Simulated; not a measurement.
# C4HF7O2: geometry at several levels, part 3 of 3

Wanted for C4HF7O2: geometry at several levels.

Gaussian bases. Earlier steps stand in the parts before.

## Step 6: Relaxation, PBE-D4/def2-SVP

input.yaml reads:

```yaml
crystal:
  periodic: [false, false, false]
  atoms:
    - { symbol: O, position_ang: [2.7251059, 0.12891439, -1.39435963] }
    - { symbol: C, position_ang: [2.20507721, -0.16198139, -0.34426022] }
    - { symbol: O, position_ang: [2.78027359, -0.11640898, 0.86787681] }
    - { symbol: C, position_ang: [0.7289219, -0.64226191, -0.23659093] }
    - { symbol: F, position_ang: [0.61012146, -1.59981489, 0.71962694] }
    - { symbol: F, position_ang: [0.36387568, -1.15953958, -1.43025257] }
    - { symbol: C, position_ang: [-0.2216198, 0.54293724, 0.11288066] }
    - { symbol: F, position_ang: [0.18311584, 1.08743318, 1.28802295] }
    - { symbol: F, position_ang: [-0.1065664, 1.47381436, -0.86612982] }
    - { symbol: C, position_ang: [-1.7295568, 0.17227923, 0.2558269] }
    - { symbol: F, position_ang: [-2.18875447, -0.38808932, -0.87279694] }
    - { symbol: F, position_ang: [-1.90848228, -0.68055408, 1.27527723] }
    - { symbol: F, position_ang: [-2.42981208, 1.29220556, 0.50009696] }
    - { symbol: H, position_ang: [3.69810026, 0.20724619, 0.72626165] }
basis:
  gaussian: { orbitals: def2-SVP }
hamiltonian:
  xc: pbe
  dispersion: d4
relax:
  f_tol: 0.004
  max_steps: 150
```

Command:

```bash
$ dft run input.yaml --threads 4 --pin off --max-ram 10240MiB --backend cpu --events-out ev --progress --plain --runs-dir out
```

The program printed:

```text
Warning: RAYON_NUM_THREADS=4 ignored (pool sized by the plan → 4); use --threads N
The last accepted step is kept in <dir> (removed where the run ends without a failure and the disk answers)
Engine: dft, x86_64-unknown-linux-gnu
Functional definition: PBE
  parameter kappa = 0.804
  parameter beta = 0.06672455060314922
  exchange = pbe_x(kappa = kappa, mu = beta*pi^2/3)
  correlation = pbe_c(beta = beta)
2012 factors; their error is unknown
mean field evaluation 1: about -27221.5929 eV, gradient 7.0e1 eV
mean field evaluation 2: about -27197.7715 eV, gradient 1.4e2 eV
mean field evaluation 4: about -27228.9267 eV, gradient 1.3e1 eV
mean field evaluation 8: about -27229.2230 eV, gradient 8.8e-2 eV
mean field evaluation 16: about -27229.0874 eV, gradient 4.9e-4 eV
mean field -27229.08740953 eV, -1000.6505057618 hartree, gradient 4.1e-5 eV, S^2 0.000000; 0 other end points of the search recorded, 0 dependent functions left out
the calculation of the forces begins
reference -27229.08743024 eV, -1000.6505065231 hartree; 52, 52 occupied and 135, 135 virtual orbitals, 2012 factors
relax step   1: F+E_penalty+E_count = -27229.47156278 eV  Δ(F+E_penalty+E_count) = +0.000e0 eV  max|allowed force component| = 2.043e-2 eV/Å  Δτ_max = 0.0000 Å  (30 SCF iters, accepted)
these checks for a lower state are left out or cut short: starts, cluster_reference, orbital_swaps, neighbouring_geometries, increment
2012 factors; their error is unknown
mean field -27229.08742754 eV, -1000.6505064237 hartree, gradient 1.4e-5 eV, S^2 0.000000; 0 other end points of the search recorded, 0 dependent functions left out
the calculation of the forces begins
reference -27229.08744825 eV, -1000.6505071849 hartree; 52, 52 occupied and 135, 135 virtual orbitals, 2012 factors
relax step   2: F+E_penalty+E_count = -27229.47161080 eV  Δ(F+E_penalty+E_count) = -4.803e-5 eV  max|allowed force component| = 9.442e-3 eV/Å  Δτ_max = 0.0018 Å  (35 SCF iters, accepted)
these checks for a lower state are left out or cut short: starts, cluster_reference, orbital_swaps, neighbouring_geometries, increment
2012 factors; their error is unknown
mean field evaluation 32: about -27229.0875 eV, gradient 1.4e-5 eV
mean field -27229.08745142 eV, -1000.6505073013 hartree, gradient 1.4e-5 eV, S^2 0.000000; 0 other end points of the search recorded, 0 dependent functions left out
the calculation of the forces begins
reference -27229.08747213 eV, -1000.6505080624 hartree; 52, 52 occupied and 135, 135 virtual orbitals, 2012 factors
relax step   3: F+E_penalty+E_count = -27229.47166554 eV  Δ(F+E_penalty+E_count) = -5.474e-5 eV  max|allowed force component| = 8.873e-3 eV/Å  Δτ_max = 0.0038 Å  (34 SCF iters, accepted)
these checks for a lower state are left out or cut short: starts, cluster_reference, orbital_swaps, neighbouring_geometries, increment
2012 factors; their error is unknown
mean field -27229.08757071 eV, -1000.6505116851 hartree, gradient 1.4e-5 eV, S^2 0.000000; 0 other end points of the search recorded, 0 dependent functions left out
the calculation of the forces begins
reference -27229.08759141 eV, -1000.6505124458 hartree; 52, 52 occupied and 135, 135 virtual orbitals, 2012 factors
relax step   4: F+E_penalty+E_count = -27229.47184290 eV  Δ(F+E_penalty+E_count) = -1.774e-4 eV  max|allowed force component| = 3.048e-2 eV/Å  Δτ_max = 0.0167 Å  (33 SCF iters, accepted)
these checks for a lower state are left out or cut short: starts, cluster_reference, orbital_swaps, neighbouring_geometries, increment
2012 factors; their error is unknown
mean field -27229.08807639 eV, -1000.6505302684 hartree, gradient 1.3e-5 eV, S^2 0.000000; 0 other end points of the search recorded, 0 dependent functions left out
the calculation of the forces begins
reference -27229.08809703 eV, -1000.6505310270 hartree; 52, 52 occupied and 135, 135 virtual orbitals, 2012 factors
relax step   5: F+E_penalty+E_count = -27229.47238030 eV  Δ(F+E_penalty+E_count) = -5.374e-4 eV  max|allowed force component| = 8.152e-2 eV/Å  Δτ_max = 0.0642 Å  (32 SCF iters, accepted)
these checks for a lower state are left out or cut short: starts, cluster_reference, orbital_swaps, neighbouring_geometries, increment
2012 factors; their error is unknown
mean field -27229.08864808 eV, -1000.6505512779 hartree, gradient 1.4e-5 eV, S^2 0.000000; 0 other end points of the search recorded, 0 dependent functions left out
the calculation of the forces begins
reference -27229.08866866 eV, -1000.6505520340 hartree; 52, 52 occupied and 135, 135 virtual orbitals, 2012 factors
relax step   6: F+E_penalty+E_count = -27229.47285691 eV  Δ(F+E_penalty+E_count) = -4.766e-4 eV  max|allowed force component| = 1.270e-1 eV/Å  Δτ_max = 0.0515 Å  (32 SCF iters, accepted)
these checks for a lower state are left out or cut short: starts, cluster_reference, orbital_swaps, neighbouring_geometries, increment
2012 factors; their error is unknown
mean field -27229.08977361 eV, -1000.6505926402 hartree, gradient 1.4e-5 eV, S^2 0.000000; 0 other end points of the search recorded, 0 dependent functions left out
the calculation of the forces begins
reference -27229.08979416 eV, -1000.6505933953 hartree; 52, 52 occupied and 135, 135 virtual orbitals, 2012 factors
relax step   7: F+E_penalty+E_count = -27229.47391933 eV  Δ(F+E_penalty+E_count) = -1.062e-3 eV  max|allowed force component| = 1.329e-1 eV/Å  Δτ_max = 0.0241 Å  (33 SCF iters, accepted)
these checks for a lower state are left out or cut short: starts, cluster_reference, orbital_swaps, neighbouring_geometries, increment
2012 factors; their error is unknown
mean field evaluation 64: about -27229.2291 eV, gradient 2.3e-3 eV
mean field -27229.08859178 eV, -1000.6505492090 hartree, gradient 1.4e-5 eV, S^2 0.000000; 0 other end points of the search recorded, 0 dependent functions left out
the calculation of the forces begins
reference -27229.08861225 eV, -1000.6505499609 hartree; 52, 52 occupied and 135, 135 virtual orbitals, 2012 factors
relax step   8: F+E_penalty+E_count = -27229.47242339 eV  Δ(F+E_penalty+E_count) = +1.496e-3 eV  max|allowed force component| = 4.990e-1 eV/Å  Δτ_max = 0.1574 Å  (38 SCF iters, rejected (line search))
these checks for a lower state are left out or cut short: starts, cluster_reference, orbital_swaps, neighbouring_geometries, increment
2012 factors; their error is unknown
mean field -27229.09205566 eV, -1000.6506765039 hartree, gradient 1.6e-5 eV, S^2 0.000000; 0 other end points of the search recorded, 0 dependent functions left out
the calculation of the forces begins
reference -27229.09207613 eV, -1000.6506772563 hartree; 52, 52 occupied and 135, 135 virtual orbitals, 2012 factors
relax step   9: F+E_penalty+E_count = -27229.47635246 eV  Δ(F+E_penalty+E_count) = -2.433e-3 eV  max|allowed force component| = 1.032e-1 eV/Å  Δτ_max = 0.0787 Å  (31 SCF iters, accepted)
these checks for a lower state are left out or cut short: starts, cluster_reference, orbital_swaps, neighbouring_geometries, increment
2012 factors; their error is unknown
mean field -27229.09622910 eV, -1000.6508298751 hartree, gradient 2.4e-5 eV, S^2 0.000000; 0 other end points of the search recorded, 0 dependent functions left out
the calculation of the forces begins
reference -27229.09624964 eV, -1000.6508306299 hartree; 52, 52 occupied and 135, 135 virtual orbitals, 2012 factors
relax step  10: F+E_penalty+E_count = -27229.48027871 eV  Δ(F+E_penalty+E_count) = -3.926e-3 eV  max|allowed force component| = 1.986e-1 eV/Å  Δτ_max = 0.1000 Å  (32 SCF iters, accepted)
these checks for a lower state are left out or cut short: starts, cluster_reference, orbital_swaps, neighbouring_geometries, increment
2012 factors; their error is unknown
mean field -27229.10062765 eV, -1000.6509915189 hartree, gradient 1.4e-5 eV, S^2 0.000000; 0 other end points of the search recorded, 0 dependent functions left out
the calculation of the forces begins
reference -27229.10064820 eV, -1000.6509922740 hartree; 52, 52 occupied and 135, 135 virtual orbitals, 2012 factors
relax step  11: F+E_penalty+E_count = -27229.48499568 eV  Δ(F+E_penalty+E_count) = -4.717e-3 eV  max|allowed force component| = 2.374e-1 eV/Å  Δτ_max = 0.0531 Å  (32 SCF iters, accepted)
these checks for a lower state are left out or cut short: starts, cluster_reference, orbital_swaps, neighbouring_geometries, increment
2012 factors; their error is unknown
mean field evaluation 96: about -27229.1024 eV, gradient 1.4e-5 eV
mean field -27229.10235044 eV, -1000.6510548301 hartree, gradient 1.4e-5 eV, S^2 0.000000; 0 other end points of the search recorded, 0 dependent functions left out
the calculation of the forces begins
reference -27229.10237093 eV, -1000.6510555831 hartree; 52, 52 occupied and 135, 135 virtual orbitals, 2012 factors
relax step  12: F+E_penalty+E_count = -27229.48695034 eV  Δ(F+E_penalty+E_count) = -1.955e-3 eV  max|allowed force component| = 2.167e-1 eV/Å  Δτ_max = 0.0439 Å  (32 SCF iters, accepted)
these checks for a lower state are left out or cut short: starts, cluster_reference, orbital_swaps, neighbouring_geometries, increment
2012 factors; their error is unknown
mean field -27229.10450841 eV, -1000.6511341341 hartree, gradient 1.3e-5 eV, S^2 0.000000; 0 other end points of the search recorded, 0 dependent functions left out
the calculation of the forces begins
reference -27229.10452885 eV, -1000.6511348854 hartree; 52, 52 occupied and 135, 135 virtual orbitals, 2012 factors
relax step  13: F+E_penalty+E_count = -27229.48914670 eV  Δ(F+E_penalty+E_count) = -2.196e-3 eV  max|allowed force component| = 2.188e-1 eV/Å  Δτ_max = 0.0421 Å  (32 SCF iters, accepted)
these checks for a lower state are left out or cut short: starts, cluster_reference, orbital_swaps, neighbouring_geometries, increment
2012 factors; their error is unknown
mean field -27229.10641587 eV, -1000.6512042321 hartree, gradient 1.3e-5 eV, S^2 0.000000; 0 other end points of the search recorded, 0 dependent functions left out
the calculation of the forces begins
reference -27229.10643631 eV, -1000.6512049831 hartree; 52, 52 occupied and 135, 135 virtual orbitals, 2012 factors
relax step  14: F+E_penalty+E_count = -27229.49125262 eV  Δ(F+E_penalty+E_count) = -2.106e-3 eV  max|allowed force component| = 1.561e-1 eV/Å  Δτ_max = 0.0406 Å  (32 SCF iters, accepted)
these checks for a lower state are left out or cut short: starts, cluster_reference, orbital_swaps, neighbouring_geometries, increment
2012 factors; their error is unknown
mean field -27229.10754096 eV, -1000.6512455782 hartree, gradient 1.3e-5 eV, S^2 0.000000; 0 other end points of the search recorded, 0 dependent functions left out
the calculation of the forces begins
reference -27229.10756141 eV, -1000.6512463300 hartree; 52, 52 occupied and 135, 135 virtual orbitals, 2012 factors
relax step  15: F+E_penalty+E_count = -27229.49252205 eV  Δ(F+E_penalty+E_count) = -1.269e-3 eV  max|allowed force component| = 6.051e-2 eV/Å  Δτ_max = 0.0402 Å  (32 SCF iters, accepted)
these checks for a lower state are left out or cut short: starts, cluster_reference, orbital_swaps, neighbouring_geometries, increment
2012 factors; their error is unknown
mean field -27229.10771251 eV, -1000.6512518826 hartree, gradient 1.3e-5 eV, S^2 0.000000; 0 other end points of the search recorded, 0 dependent functions left out
the calculation of the forces begins
reference -27229.10773297 eV, -1000.6512526345 hartree; 52, 52 occupied and 135, 135 virtual orbitals, 2012 factors
relax step  16: F+E_penalty+E_count = -27229.49285371 eV  Δ(F+E_penalty+E_count) = -3.317e-4 eV  max|allowed force component| = 1.199e-2 eV/Å  Δτ_max = 0.0235 Å  (33 SCF iters, accepted)
these checks for a lower state are left out or cut short: starts, cluster_reference, orbital_swaps, neighbouring_geometries, increment
2012 factors; their error is unknown
mean field evaluation 128: about -27229.1076 eV, gradient 3.3e-1 eV
mean field -27229.10786610 eV, -1000.6512575268 hartree, gradient 1.3e-5 eV, S^2 0.000000; 0 other end points of the search recorded, 0 dependent functions left out
the calculation of the forces begins
reference -27229.10788656 eV, -1000.6512582789 hartree; 52, 52 occupied and 135, 135 virtual orbitals, 2012 factors
relax step  17: F+E_penalty+E_count = -27229.49293271 eV  Δ(F+E_penalty+E_count) = -7.899e-5 eV  max|allowed force component| = 1.735e-2 eV/Å  Δτ_max = 0.0163 Å  (32 SCF iters, accepted)
these checks for a lower state are left out or cut short: starts, cluster_reference, orbital_swaps, neighbouring_geometries, increment
2012 factors; their error is unknown
mean field -27229.10790286 eV, -1000.6512588780 hartree, gradient 1.3e-5 eV, S^2 0.000000; 0 other end points of the search recorded, 0 dependent functions left out
the calculation of the forces begins
reference -27229.10792333 eV, -1000.6512596303 hartree; 52, 52 occupied and 135, 135 virtual orbitals, 2012 factors
relax step  18: F+E_penalty+E_count = -27229.49299168 eV  Δ(F+E_penalty+E_count) = -5.897e-5 eV  max|allowed force component| = 1.229e-2 eV/Å  Δτ_max = 0.0084 Å  (33 SCF iters, accepted)
these checks for a lower state are left out or cut short: starts, cluster_reference, orbital_swaps, neighbouring_geometries, increment
2012 factors; their error is unknown
mean field -27229.10787182 eV, -1000.6512577371 hartree, gradient 1.3e-5 eV, S^2 0.000000; 0 other end points of the search recorded, 0 dependent functions left out
the calculation of the forces begins
reference -27229.10789228 eV, -1000.6512584892 hartree; 52, 52 occupied and 135, 135 virtual orbitals, 2012 factors
relax step  19: F+E_penalty+E_count = -27229.49299584 eV  Δ(F+E_penalty+E_count) = -4.157e-6 eV  max|allowed force component| = 1.453e-2 eV/Å  Δτ_max = 0.0051 Å  (34 SCF iters, accepted)
these checks for a lower state are left out or cut short: starts, cluster_reference, orbital_swaps, neighbouring_geometries, increment
2012 factors; their error is unknown
mean field -27229.10787752 eV, -1000.6512579466 hartree, gradient 1.3e-5 eV, S^2 0.000000; 0 other end points of the search recorded, 0 dependent functions left out
the calculation of the forces begins
reference -27229.10789797 eV, -1000.6512586983 hartree; 52, 52 occupied and 135, 135 virtual orbitals, 2012 factors
relax step  20: F+E_penalty+E_count = -27229.49299924 eV  Δ(F+E_penalty+E_count) = -3.404e-6 eV  max|allowed force component| = 6.233e-3 eV/Å  Δτ_max = 0.0040 Å  (35 SCF iters, accepted)
these checks for a lower state are left out or cut short: starts, cluster_reference, orbital_swaps, neighbouring_geometries, increment
2012 factors; their error is unknown
mean field evaluation 160: about -27229.1079 eV, gradient 1.3e-5 eV
mean field -27229.10793773 eV, -1000.6512601595 hartree, gradient 1.3e-5 eV, S^2 0.000000; 0 other end points of the search recorded, 0 dependent functions left out
the calculation of the forces begins
reference -27229.10795820 eV, -1000.6512609116 hartree; 52, 52 occupied and 135, 135 virtual orbitals, 2012 factors
relax step  21: F+E_penalty+E_count = -27229.49301745 eV  Δ(F+E_penalty+E_count) = -1.821e-5 eV  max|allowed force component| = 2.268e-3 eV/Å  Δτ_max = 0.0038 Å  (35 SCF iters, accepted)
2012 factors; their error is unknown
mean field -27229.10793773 eV, -1000.6512601595 hartree, gradient 2.1e-5 eV, S^2 0.000000; 1 other end points of the search recorded, 0 dependent functions left out
the calculation of the forces begins
reference -27229.10795820 eV, -1000.6512609116 hartree; 52, 52 occupied and 135, 135 virtual orbitals, 2012 factors
Total energy: -27229.49303792 eV, -1000.6654123302 hartree
Atom 0 at     2.703371    -0.355256    -1.482074 Å, force     0.000148     0.000027    -0.000106 eV/Å
Atom 1 at     2.184160    -0.245786    -0.398348 Å, force     0.001326    -0.001481    -0.000725 eV/Å
Atom 2 at     2.750468     0.264837     0.707288 Å, force     0.001407     0.000808    -0.000878 eV/Å
Atom 3 at     0.727906    -0.700885    -0.095504 Å, force    -0.002268     0.001745     0.000376 eV/Å
Atom 4 at     0.727347    -1.568163     0.949835 Å, force     0.000509     0.000422    -0.000895 eV/Å
Atom 5 at     0.244023    -1.327161    -1.191007 Å, force     0.000841     0.000896     0.001392 eV/Å
Atom 6 at    -0.196509     0.508515     0.248390 Å, force    -0.000860    -0.000784     0.000058 eV/Å
Atom 7 at     0.067371     0.917306     1.509320 Å, force    -0.000182    -0.000844     0.000705 eV/Å
Atom 8 at     0.095085     1.519130    -0.615574 Å, force     0.000621     0.000118    -0.000258 eV/Å
Atom 9 at    -1.725222     0.211834     0.145336 Å, force     0.000096     0.001818     0.000239 eV/Å
Atom 10 at    -2.097489     0.080674    -1.134520 Å, force    -0.000445    -0.000513     0.000047 eV/Å
Atom 11 at    -2.021644    -0.917221     0.810999 Å, force    -0.000334    -0.000815     0.000524 eV/Å
Atom 12 at    -2.409255     1.229363     0.692920 Å, force     0.000883    -0.000824    -0.001117 eV/Å
Atom 13 at     3.660188     0.538994     0.454421 Å, force    -0.001743    -0.000571     0.000637 eV/Å
Dipole moment:     0.339334     0.169613     0.227343 e Å
```

Run time: 43 s. Hardware: 4 threads of Intel Xeon 6975P-C (Granite Rapids), shared host; peak memory 0.32 GiB.

The steps of the relaxation:

| step | energy from step 1 (eV) | largest force component (eV/Å) |
| --- | --- | --- |
| 1 | 0.0000 | 0.0204 |
| 2 | 0.0000 | 0.0094 |
| 3 | -0.0001 | 0.0089 |
| 4 | -0.0003 | 0.0305 |
| 5 | -0.0008 | 0.0815 |
| 6 | -0.0013 | 0.1270 |
| 7 | -0.0024 | 0.1329 |
| 8 | -0.0009 | 0.4990 |
| 9 | -0.0048 | 0.1032 |
| 10 | -0.0087 | 0.1986 |
| 11 | -0.0134 | 0.2374 |
| 12 | -0.0154 | 0.2167 |
| 13 | -0.0176 | 0.2188 |
| 14 | -0.0197 | 0.1561 |
| 15 | -0.0210 | 0.0605 |
| 16 | -0.0213 | 0.0120 |
| 17 | -0.0214 | 0.0174 |
| 18 | -0.0214 | 0.0123 |
| 19 | -0.0214 | 0.0145 |
| 20 | -0.0214 | 0.0062 |
| 21 | -0.0215 | 0.0023 |

Step 1 is the start. Step 8 was tried and not accepted.

Before: Bond lengths: O1–C2 1.207 Å, C2–O3 1.342 Å, C2–C4 1.556 Å, C4–F5 1.358 Å, C4–F6 1.351 Å, C4–C7 1.559 Å, C7–F8 1.357 Å, C7–F9 1.356 Å, C7–C10 1.559 Å, C10–F11 1.341 Å, C10–F12 1.341 Å, C10–F13 1.343 Å, O3–H14 0.983 Å. Angles (14 of 22 angles, heavy atoms first): O1–C2–O3 126.3°, O1–C2–C4 122.9°, O3–C2–C4 110.8°, C2–C4–F5 110.4°, C2–C4–F6 108.3°, C2–C4–C7 111.1°, F5–C4–F6 109.2°, F5–C4–C7 109.0°, F6–C4–C7 108.9°, C4–C7–F8 108.5°, C4–C7–F9 108.0°, C4–C7–C10 115.4°, F8–C7–F9 108.9°, F8–C7–C10 107.7°.

After: Bond lengths: O1–C2 1.207 Å, C2–O3 1.343 Å, C2–C4 1.555 Å, C4–F5 1.358 Å, C4–F6 1.351 Å, C4–C7 1.561 Å, C7–F8 1.352 Å, C7–F9 1.361 Å, C7–C10 1.561 Å, C10–F11 1.339 Å, C10–F12 1.344 Å, C10–F13 1.343 Å, O3–H14 0.983 Å. Angles (14 of 22 angles, heavy atoms first): O1–C2–O3 126.3°, O1–C2–C4 123.4°, O3–C2–C4 110.2°, C2–C4–F5 109.7°, C2–C4–F6 108.2°, C2–C4–C7 111.8°, F5–C4–F6 109.1°, F5–C4–C7 109.0°, F6–C4–C7 109.0°, C4–C7–F8 108.9°, C4–C7–F9 108.0°, C4–C7–C10 114.7°, F8–C7–F9 109.0°, F8–C7–C10 108.1°.

## Step 7: Geometries side by side

```csv
level,O1–C2 (Å),C2–O3 (Å),C2–C4 (Å),rotational constants (MHz),dipole (D),CPU time
HF/STO-3G,1.2137,1.3850,1.5804,"1298.9, 610.75, 575.35",1.44,2.4 min
HF/6-31G*,1.1768,1.3155,1.5369,"1438.7, 634.62, 607.57",2.19,6.1 min
LDA/def2-SVP,1.1994,1.3249,1.5328,"1406.6, 645.02, 615.72",2.20,1.7 min
PBE-D4/def2-SVP,1.2067,1.3431,1.5555,"1375.5, 618.09, 592.04",2.12,2.6 min
```

Constants are for the commonest isotopes at the equilibrium geometry; times are CPU times of the relaxations.

## Step 8: Summary of results

What follows sums up all 3 parts.

| quantity | value |
| --- | --- |
| O1–C2 at PBE-D4/def2-SVP | 1.207 Å |
| C2–O3 at PBE-D4/def2-SVP | 1.343 Å |
| C2–C4 at PBE-D4/def2-SVP | 1.555 Å |

The O1–C2 distance spreads over 0.037 Å, from HF/6-31G* (shortest) to HF/STO-3G.
